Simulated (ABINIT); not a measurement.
# NaCuSe2 (P6/mmm) in ABINIT: single point with PBE

Aim: the single point of NaCuSe2 with PBE.

All numbers are computed with ABINIT 10.8.3 (patched build); they aren't measurements. Logs are shortened: lines on timing, memory, paths and dates and some standing lists are left out, and cuts for length are marked. The log counts tension as positive stress, the text compression.

## (1) The structure

Symmetry: P6/mmm, No. 191, hexagonal system. The conventional cell has a = 4.598 Å, b = 4.598 Å, c = 5.819 Å, α = 90.00°, β = 90.00°, γ = 120.00°. Around Na (site symmetry 6/mmm) lie 6 Se at 2.65 Å and 2 Cu at 2.91 Å. Around Cu (site symmetry 6/mmm) lie 2 Na at 2.91 Å. Se (site symmetry -6m2) is surrounded by 3 Se at 2.65 Å and 3 Na at 2.65 Å.

The cell was built by a generator and needn't be a form met in nature.

## (2) Single point, PBE

File run.abi:

```
# Pseudopotentials
pp_dirpath "./"
pseudos "Na.upf, Cu.upf, Se.upf"

# Structure
acell 4.59837562 4.5983756173 5.81856747 Angstrom
rprim
     1.0000000000     0.0000000000     0.0000000000
    -0.5000000003     0.8660254036     0.0000000000
     0.0000000000     0.0000000000     1.0000000000
ntypat 3
znucl 11 29 34
natom 4
typat 1 2 3 3
xred
     0.0000000000     0.0000000000     0.5000000000
     0.0000000000     0.0000000000     0.0000000000
     0.3333333300     0.6666666700     0.5000000000
     0.6666666700     0.3333333300     0.5000000000

# Plane-wave basis
ecut 1142.878222 eV

# k points
kptopt 1
ngkpt 5 5 4
nshiftk 1
shiftk 0.0 0.0 0.0

# Exchange and correlation
ixc 11

# Bands and occupations
nband 36
occopt 3
tsmear 0.00183747

# SCF cycle
nstep 100
tolvrs 1.0e-10

# Output
iomode 3
prtwf 0
prtden 0
prteig 0
prtebands 0
enunit 1
```

Potentials or basis: PseudoDojo NC SR PBE v0.5 standard.

Run with:

```console
> mpirun --bind-to none -np 4 abinit run.abi > log 2>&1
```

run.abo:

```text
.Version 10.8.3 of ABINIT
 Symmetries : space group P6/m m m (#191); Bravais hP (primitive hexag.)
================================================================================
 Values of the parameters that define the memory need of the present run
     intxc =       0    ionmov =       0      iscf =       7    lmnmax =       6
     lnmax =       6     mgfft =      72  mpssoang =       3    mqgrid =    3208
     natom =       4  nloc_mem =       1    nspden =       1   nspinor =       1
    nsppol =       1      nsym =      24    n1xccc =    2501    ntypat =       3
    occopt =       3   xclevel =       2
       mpw =        9374          nfft =      209952          nkpt =          15
================================================================================
================================================================================

--------------------------------------------------------------------------------
------------- Echo of variables that govern the present computation ------------
--------------------------------------------------------------------------------
 -outvars: echo values of preprocessed input variables --------
            acell      8.6896705459E+00  8.6896705407E+00  1.0995498963E+01 Bohr
              amu      2.29897680E+01  6.35460000E+01  7.89600000E+01
             ecut      4.20000000E+01 Hartree
           enunit           1
              ixc          11
         kptrlatt        5    0    0      0    5    0      0    0    4
          kptrlen      4.34483527E+01
            natom           4
            nband          36
            ngfft          54      54      72
             nkpt          15
            nstep         100
             nsym          24
           ntypat           3
           occopt           3
           prtden           0
        prtebands           0
           prteig           0
            prtwf           0
            rprim      1.0000000000E+00  0.0000000000E+00  0.0000000000E+00
                      -5.0000000030E-01  8.6602540360E-01  0.0000000000E+00
                       0.0000000000E+00  0.0000000000E+00  1.0000000000E+00
          spgroup         191
           tolvrs      1.00000000E-10
           tsmear      1.83747000E-03 Hartree
            typat      1  2  3  3
           xangst      0.0000000000E+00  0.0000000000E+00  2.9092837350E+00
                       0.0000000000E+00  0.0000000000E+00  6.4599075755E-16
                      -1.9674716077E-11  2.6548733999E+00  2.9092837350E+00
                       2.2991878100E+00  1.3274367000E+00  2.9092837350E+00
            xcart      0.0000000000E+00  0.0000000000E+00  5.4977494817E+00
                       0.0000000000E+00  0.0000000000E+00  1.2207456116E-15
                      -3.7179824990E-11  5.0169836248E+00  5.4977494817E+00
                       4.3448352729E+00  2.5084918124E+00  5.4977494817E+00
             xred      0.0000000000E+00  0.0000000000E+00  5.0000000000E-01
                       0.0000000000E+00  0.0000000000E+00  1.1102230246E-16
                       3.3333333333E-01  6.6666666667E-01  5.0000000000E-01
                       6.6666666667E-01  3.3333333333E-01  5.0000000000E-01
            znucl       11.00000   29.00000   34.00000

================================================================================

 chkinp: Checking input parameters for consistency.

================================================================================
== DATASET  1 ==================================================================

--- !DatasetInfo
iteration_state: {dtset: 1, }
dimensions: {natom: 4, nkpt: 15, mband: 36, nsppol: 1, nspinor: 1, nspden: 1, mpw: 9374, }
cutoff_energies: {ecut:  42.0, pawecutdg:  -1.0, }
electrons: {nelect:   6.00000000E+01, charge:   0.00000000E+00, occopt:   3.00000000E+00, tsmear:   1.83747000E-03, }
meta: {optdriver: 0, ionmov: 0, optcell: 0, iscf: 7, paral_kgb: 0, }
...

 Exchange-correlation functional for the present dataset will be:
  GGA: Perdew-Burke-Ernzerhof functional - ixc=11
  J.P.Perdew, K.Burke, M.Ernzerhof, PRL 77, 3865 (1996)

 Real(R)+Recip(G) space primitive vectors, cartesian coordinates (Bohr,Bohr^-1):
 R(1)=  8.6896705  0.0000000  0.0000000  G(1)=  0.1150792  0.0664410  0.0000000
 R(2)= -4.3448353  7.5254754  0.0000000  G(2)=  0.0000000  0.1328820  0.0000000
 R(3)=  0.0000000  0.0000000 10.9954990  G(3)=  0.0000000  0.0000000  0.0909463
 Unit cell volume ucvol=  7.1903858E+02 bohr^3
 Angles (23,13,12)=  9.00000000E+01  9.00000000E+01  1.20000000E+02 degrees

 getcut: wavevector=  0.0000  0.0000  0.0000  ngfft=  54  54  72
         ecut(hartree)=     42.000   => boxcut(ratio)=   2.13059

--- Pseudopotential description ------------------------------------------------
- pspini: atom type   1  psp file is ./Na.upf
12 -101130 1 -1 1992                          pspcod,pspxc,lmax,lloc,mmax
     nproj     2     2     0

- pspini: atom type   2  psp file is ./Cu.upf
12 -101130 2 -1 1492                          pspcod,pspxc,lmax,lloc,mmax
     nproj     2     2     2

- pspini: atom type   3  psp file is ./Se.upf
12 -101130 2 -1 1214                          pspcod,pspxc,lmax,lloc,mmax
     nproj     2     2     2

   5.40529006E+03                                ecore*ucvol(ha*bohr**3)
--------------------------------------------------------------------------------

================================================================================

--- !BeginCycle
iteration_state: {dtset: 1, }
solver: {iscf: 7, nstep: 100, nline: 4, wfoptalg: 0, }
tolerances: {tolvrs: 1.00E-10, }
...

     iter   Etot(hartree)      deltaE(h)  residm     vres2
 ETOT  1  -454.38706774299    -4.544E+02 1.237E+00 1.927E+05
 ETOT  2  -446.79824421345     7.589E+00 1.434E+00 4.161E+05
 ETOT  3  -472.91331938533    -2.612E+01 7.626E-01 5.583E+04
 ETOT  4  -476.25999062954    -3.347E+00 7.704E-02 1.995E+04
 ETOT  5  -476.52927347084    -2.693E-01 1.227E-02 1.600E+04
 ETOT  6  -477.14317837261    -6.139E-01 1.373E-02 8.046E+03
 ETOT  7  -477.12525495749     1.792E-02 2.957E-03 8.010E+03
 ETOT  8  -477.20432700397    -7.907E-02 9.288E-04 6.711E+03
 ETOT  9  -477.32447561729    -1.201E-01 8.778E-04 4.692E+03
 ETOT 10  -472.23585304938     5.089E+00 2.372E-02 6.638E+04
 ETOT 11  -473.73956524981    -1.504E+00 1.016E-02 4.856E+04
 ETOT 12  -474.82685745457    -1.087E+00 2.639E-03 3.523E+04
 ETOT 13  -474.92547257896    -9.862E-02 1.449E-03 3.409E+04
 ETOT 14  -471.74180004961     3.184E+00 1.156E-03 7.218E+04
 ETOT 15  -471.90169509327    -1.599E-01 8.659E-04 7.065E+04
 ETOT 16  -476.86942247428    -4.968E+00 7.239E-04 1.135E+04
 ETOT 17  -477.57485111469    -7.054E-01 3.575E-03 1.200E+03
 ETOT 18  -477.64124861384    -6.640E-02 2.912E-04 2.589E+02
 ETOT 19  -477.63610441069     5.144E-03 5.187E-05 3.128E+02
 ETOT 20  -477.62918499176     6.919E-03 2.862E-05 3.831E+02
 ETOT 21  -477.59908589674     3.010E-02 7.841E-05 7.335E+02
 ETOT 22  -477.52026194231     7.882E-02 5.090E-04 1.566E+03
 ETOT 23  -477.48617287325     3.409E-02 4.538E-05 1.954E+03
 ETOT 24  -477.66487583658    -1.787E-01 4.235E-03 1.004E+01
 ETOT 25  -477.66487566946     1.671E-07 9.427E-05 8.354E+00
 ETOT 26  -477.66590621654    -1.031E-03 2.720E-05 1.651E+00
 ETOT 27  -477.66607747526    -1.713E-04 9.721E-06 7.637E-03
 ETOT 28  -477.66607854092    -1.066E-06 1.738E-06 2.501E-04
 ETOT 29  -477.66607852693     1.398E-08 1.098E-05 3.215E-04
 ETOT 30  -477.66607856716    -4.023E-08 1.854E-06 1.132E-05
 ETOT 31  -477.66607856777    -6.086E-10 1.197E-05 2.906E-06
 ETOT 32  -477.66607856805    -2.765E-10 2.020E-06 2.161E-08
 ETOT 33  -477.66607856804     1.535E-12 1.313E-05 2.483E-09
 ETOT 34  -477.66607856807    -2.689E-11 2.225E-06 4.981E-10
 ETOT 35  -477.66607856806     5.798E-12 1.437E-05 4.834E-11

 At SCF step   35       vres2   =  4.83E-11 < tolvrs=  1.00E-10 =>converged.

 Cartesian components of stress tensor (hartree/bohr^3)
  sigma(1 1)= -4.16586187E-04  sigma(3 2)=  0.00000000E+00
  sigma(2 2)= -4.16586171E-04  sigma(3 1)=  0.00000000E+00
  sigma(3 3)=  6.67164310E-05  sigma(2 1)=  7.43899622E-14

--- !ResultsGS
iteration_state: {dtset: 1, }
comment   : Summary of ground state results
lattice_vectors:
- [  8.6896705,   0.0000000,   0.0000000, ]
- [ -4.3448353,   7.5254754,   0.0000000, ]
- [  0.0000000,   0.0000000,  10.9954990, ]
lattice_lengths: [   8.68967,    8.68967,   10.99550, ]
lattice_angles: [ 90.000,  90.000, 120.000, ] # degrees, (23, 13, 12)
lattice_volume:   7.1903858E+02
convergence: {deltae:  5.798E-12, res2:  4.834E-11, residm:  1.437E-05, diffor: null, }
etotal    :  -4.77666079E+02
entropy   :   0.00000000E+00
fermie    :   8.19006964E-02
cartesian_stress_tensor: # hartree/bohr^3
- [ -4.16586187E-04,   7.43899622E-14,   0.00000000E+00, ]
- [  7.43899622E-14,  -4.16586171E-04,   0.00000000E+00, ]
- [  0.00000000E+00,   0.00000000E+00,   6.67164310E-05, ]
pressure_GPa:   7.5166E+00
xred      :
- [  0.0000E+00,   0.0000E+00,   5.0000E-01, Na]
- [  0.0000E+00,   0.0000E+00,   1.1102E-16, Cu]
- [  3.3333E-01,   6.6667E-01,   5.0000E-01, Se]
- [  6.6667E-01,   3.3333E-01,   5.0000E-01, Se]
cartesian_forces: # hartree/bohr
- [ -1.98315107E-27,  -1.14497280E-27,  -0.00000000E+00, ]
- [ -1.98315107E-27,  -1.14497280E-27,  -0.00000000E+00, ]
- [ -1.98315107E-27,   8.01480963E-27,  -0.00000000E+00, ]
- [  5.94945321E-27,  -5.72486402E-27,  -0.00000000E+00, ]
force_length_stats: {min:   2.28994561E-27, max:   8.25651631E-27, mean:   5.27323096E-27, }
...

 Integrated electronic density in atomic spheres:
 ------------------------------------------------
 Atom  Sphere_radius  Integrated_density
    1        2.00000          8.02997066
    2        2.00000         17.29704354
    3        2.00000         13.18957200
    4        2.00000         13.18957200
================================================================================

 ----iterations are completed or convergence reached----

 Mean square residual over all n,k,spin=   26.652E-09; max=  14.371E-06
 reduced coordinates (array xred) for    4 atoms
       0.000000000000      0.000000000000      0.500000000000
       0.000000000000      0.000000000000      0.000000000000
       0.333333333333      0.666666666667      0.500000000000
       0.666666666667      0.333333333333      0.500000000000
 rms dE/dt=  3.4466E-26; max dE/dt=  6.8932E-26; dE/dt below (all hartree)
    1       0.000000000000      0.000000000000      0.000000000000
    2       0.000000000000      0.000000000000      0.000000000000
    3       0.000000000000     -0.000000000000      0.000000000000
    4      -0.000000000000      0.000000000000      0.000000000000

 cartesian coordinates (angstrom) at end:
    1      0.00000000000000     0.00000000000000     2.90928373500000
    2      0.00000000000000     0.00000000000000     0.00000000000000
    3     -0.00000000001967     2.65487339991775     2.90928373500000
    4      2.29918780999016     1.32743669995888     2.90928373500000

 cartesian forces (hartree/bohr) at end:
    1     -0.00000000000000    -0.00000000000000    -0.00000000000000
    2     -0.00000000000000    -0.00000000000000    -0.00000000000000
    3     -0.00000000000000     0.00000000000000    -0.00000000000000
    4      0.00000000000000    -0.00000000000000    -0.00000000000000
 frms,max,avg= 3.4979497E-27 8.0148096E-27   0.000E+00  0.000E+00  0.000E+00 h/b

 cartesian forces (eV/Angstrom) at end:
    1     -0.00000000000000    -0.00000000000000    -0.00000000000000
    2     -0.00000000000000    -0.00000000000000    -0.00000000000000
    3     -0.00000000000000     0.00000000000000    -0.00000000000000
    4      0.00000000000000    -0.00000000000000    -0.00000000000000
 frms,max,avg= 1.7987181E-25 4.1213808E-25   0.000E+00  0.000E+00  0.000E+00 e/A
 length scales=  8.689670545851  8.689670540749 10.995498963416 bohr
              =  4.598375620000  4.598375617300  5.818567470000 angstroms
 Fermi (or HOMO) energy (eV) =   2.22863   Average Vxc (eV)=  -8.62639
 Eigenvalues (   eV  ) for nkpt=  15  k points:
 kpt#   1, nband= 36, wtk=  0.01000, kpt=  0.0000  0.0000  0.0000 (reduced coord)
-108.61310  -66.10866  -66.01133  -66.01133  -49.55056  -45.88967  -45.88967  -45.87232
 -45.87232  -45.67751  -45.67751  -45.66805  -45.66805  -45.62094  -45.59968  -21.56665
 -21.56665  -21.50344  -12.74553   -8.06356   -2.47622   -2.47622   -1.54690    0.76290
   0.97276    1.08845    1.08845    1.17470    1.17470    1.72363    1.72363    2.73608
   7.51278    8.59834    9.34790    9.34790
 prteigrs : prtvol=0 or 1, do not print more k-points.

--- !EnergyTerms
iteration_state     : {dtset: 1, }
comment             : Components of total free energy in Hartree
kinetic             :  2.72473426888874E+02
hartree             :  1.89422257844536E+02
xc                  : -7.86643701676634E+01
Ewald energy        : -2.18266663635537E+02
psp_core            :  7.51738527261981E+00
local_psp           : -4.95432656562035E+02
non_local_psp       : -1.54713834926963E+02
internal            : -4.77664455286169E+02
'-kT*entropy'       : -1.62328189597371E-03
total_energy        : -4.77666078568065E+02
total_energy_eV     : -1.29979561605187E+04
band_energy         : -6.59174219459778E+01
...

 Cartesian components of stress tensor (hartree/bohr^3)
  sigma(1 1)= -4.16586187E-04  sigma(3 2)=  0.00000000E+00
  sigma(2 2)= -4.16586171E-04  sigma(3 1)=  0.00000000E+00
  sigma(3 3)=  6.67164310E-05  sigma(2 1)=  7.43899622E-14

-Cartesian components of stress tensor (GPa)         [Pressure=  7.5166E+00 GPa]
- sigma(1 1)= -1.22563888E+01  sigma(3 2)=  0.00000000E+00
- sigma(2 2)= -1.22563883E+01  sigma(3 1)=  0.00000000E+00
- sigma(3 3)=  1.96286517E+00  sigma(2 1)=  2.18862825E-09

== END DATASET(S) ==============================================================
================================================================================

 -outvars: echo values of variables after computation  --------
            acell      8.6896705459E+00  8.6896705407E+00  1.0995498963E+01 Bohr
           etotal     -4.7766607857E+02
            fcart     -1.9831510685E-27 -1.1449728042E-27 -0.0000000000E+00
                      -1.9831510685E-27 -1.1449728042E-27 -0.0000000000E+00
                      -1.9831510685E-27  8.0148096292E-27 -0.0000000000E+00
                       5.9494532056E-27 -5.7248640208E-27 -0.0000000000E+00
            rprim      1.0000000000E+00  0.0000000000E+00  0.0000000000E+00
                      -5.0000000030E-01  8.6602540360E-01  0.0000000000E+00
                       0.0000000000E+00  0.0000000000E+00  1.0000000000E+00
           strten     -4.1658618673E-04 -4.1658617067E-04  6.6716430986E-05
                       0.0000000000E+00  0.0000000000E+00  7.4389962190E-14
           xangst      0.0000000000E+00  0.0000000000E+00  2.9092837350E+00
                       0.0000000000E+00  0.0000000000E+00  6.4599075755E-16
                      -1.9674716077E-11  2.6548733999E+00  2.9092837350E+00
                       2.2991878100E+00  1.3274367000E+00  2.9092837350E+00
             xred      0.0000000000E+00  0.0000000000E+00  5.0000000000E-01
                       0.0000000000E+00  0.0000000000E+00  1.1102230246E-16
                       3.3333333333E-01  6.6666666667E-01  5.0000000000E-01
                       6.6666666667E-01  3.3333333333E-01  5.0000000000E-01
 Calculation completed.
```

Wall time 2.8 min (4 MPI ranks of Arm Neoverse V2, shared host); peak memory 0.56 GiB.

What came out:

| Item | Value |
| --- | --- |
| Free energy | -12997.9562 eV |
| Pressure | 7.5 GPa |
| Band gap on the k mesh | none (metal or under the smearing width) |
| Valence electrons inside the program's atomic spheres | Na 8.03; Cu 17.30; Se 13.19 |

Caveat: the run has no spin polarisation.
